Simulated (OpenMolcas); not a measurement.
**C2H4ClSi (SMILES C=C[SiH]Cl), step by step**

Wanted: a single-point energy (ROHF/ANO-R0), then the energy (CASSCF(3,3)/ANO-R1), then an energy scan (CASPT2(3,3)/ANO-R1), then the energy along one coordinate (SC-NEVPT2(3,3)/ANO-R1), then the energy along one coordinate (MC-PDFT[tPBE](3,3)/ANO-R1) of C2H4ClSi. 

The results are computed with OpenMolcas 26.06.

## Step 1: Starting point

C2H4ClSi: 8 atoms, total charge 0, spin state doublet. As SMILES, `C=C[SiH]Cl`. The coordinates come from a PBE0-D4/def2-TZVP relaxation.

Bond lengths: C1–C2 1.335 Å, C2–Si3 1.841 Å, Si3–Cl4 2.059 Å, C1–H5 1.087 Å, C1–H6 1.086 Å, C2–H7 1.088 Å, Si3–H8 1.489 Å. Angles: C1–C2–Si3 122.0°, C2–Si3–Cl4 111.3°, C1–C2–H7 119.1°, Si3–C2–H7 118.7°, C2–C1–H5 121.9°, C2–C1–H6 122.0°, C2–Si3–H8 111.0°, Cl4–Si3–H8 109.0°, H5–C1–H6 116.1°.

## Step 2: The energy at ROHF/ANO-R0 (sfX2C) (run 1)

The input, geom.xyz:

```xyz
8

C      0.647000     1.027000    -0.659700
C      0.628500    -0.066700     0.105400
Si    -0.903600    -0.642600     0.947100
Cl    -1.031600    -2.697900     0.941300
H     -0.256900     1.588200    -0.880600
H      1.563900     1.404900    -1.102500
H      1.561300    -0.591000     0.301600
H     -2.116300    -0.079100     0.291500
```

The input, step1.inp:

```
&GATEWAY
Coord
geom.xyz
Basis
ANO-R0
Group
NoSym
&SEWARD
&SCF
UHF
Spin
2
PrOrbitals
0
&RASSCF
FileOrb
$Project.UnaOrb
Spin
2
Nactel
1 0 0
Inactive
23
Ras2
1
OutOrbitals
Canonical
OrbListing
Nothing
```

Run with:

```sh
$ export MOLCAS_MEM=1860
$ pymolcas step1.inp > step1.log
```

Output (excerpt; [...] marks lines left out):

```text
--- Start Module: gateway ---
[...]
--- Stop Module: gateway /rc=_RC_ALL_IS_WELL_ ---
[...]
      Basis functions           32
[...]
--- Start Module: scf ---
[...]
       Convergence after  16 Iterations
[...]
::    Total SCF energy                               -828.0341348749
[...]
      Total spin, S                                     0.6043638911
[...]
--- Stop Module: scf /rc=_RC_ALL_IS_WELL_ ---
--- Start Module: rasscf ---
[...]
      Number of active orbitals                  1
[...]
      Spin quantum number                      0.5
[...]
      Active orbitals                            1
[...]
      Number of CSFs                             1
[...]
      Number of root(s) required                 1
[...]
      Convergence after 11 iterations
[...]
      printout of CI-coefficients larger than  0.05 for root  1
      energy=    -828.027220
      conf/sym  1     Coeff  Weight
             1  u   1.00000 1.00000
      Natural orbitals and occupation numbers for root  1
      sym 1:   1.000000
      ************************************************************************************************************************
      *                                                    Final results                                                     *
[...]
::    RASSCF root number  1 Total energy:   -828.02721975
[...]
      Total electronic charge=   47.000000
      Total            charge=   -0.000000
[...]
      Dipole Moment (debye):
      Origin of the operator (angstrom)=   -0.4978   -1.0822    0.5645
                   X=  1.3809E+00               Y=  9.4705E-01               Z=  3.7377E-01           Total=  1.7157E+00
      Quadrupole Moment (debye*angstrom):
[...]
--- Stop Module: rasscf /rc=_RC_ALL_IS_WELL_ ---
[...]
```

Run time: 2.6 s. Hardware: 1 thread of Intel Xeon 6975P-C (Granite Rapids), shared host; peak memory 0.38 GiB.

## Step 3: A single-point energy at CASSCF(3,3)/ANO-R1 (sfX2C, RICD fitting) (run 2)

geom.xyz is that of step 2.

The input, step2.input:

```
&GATEWAY
COORD=geom.xyz
BASIS=ANO-R0
GROUP=NoSym
&SEWARD
&RASSCF
FILEORB=$CurrDir/step1.RasOrb
ALTER=2
1 16 23
1 25 30
SPIN=2
NACTEL=3 0 0
INACTIVE=22
RAS2=3
ORBLISTING=Nothing
>>> COPY $Project.RunFile RUNFIL1
>>> COPY $Project.RasOrb INPORB
&GATEWAY
COORD=geom.xyz
BASIS=ANO-R1
GROUP=NoSym
RICD
&SEWARD
>>> COPY $Project.RunFile RUNFIL2
&EXPBAS
&RASSCF
FILEORB=$Project.ExpOrb
SPIN=2
NACTEL=3 0 0
INACTIVE=22
RAS2=3
ORBLISTING=Nothing
ORBAPPEAR=Compact
```

Run with:

```sh
$ export MOLCAS_MEM=1860
$ pymolcas step2.input > step2.log
```

Output (excerpt; [...] marks lines left out):

```text
--- Start Module: gateway ---
[...]
      Basis functions           32
[...]
      Number of active orbitals                  3
[...]
      Spin quantum number                      0.5
[...]
      Active orbitals                            3
[...]
      Number of CSFs                             8
[...]
      Number of root(s) required                 1
[...]
      Convergence after 18 iterations
[...]
      printout of CI-coefficients larger than  0.05 for root  1
      energy=    -828.038568
      conf/sym  111     Coeff  Weight
             1  2u0   0.99513 0.99028
             8  0u2   0.08995 0.00809
      Natural orbitals and occupation numbers for root  1
      sym 1:   1.981438   1.000185   0.018376
      ************************************************************************************************************************
      *                                                    Final results                                                     *
[...]
::    RASSCF root number  1 Total energy:   -828.03856823
[...]
      Basis functions           84
[...]
      Convergence after 22 iterations
[...]
::    RASSCF root number  1 Total energy:   -828.59418896
[...]
      Total electronic charge=   47.000000
      Total            charge=   -0.000000
[...]
```

Run time: 7.8 s. Hardware: 1 thread of Intel Xeon 6975P-C (Granite Rapids), shared host; peak memory 0.38 GiB.

(Part 1 of 4 ends here.)
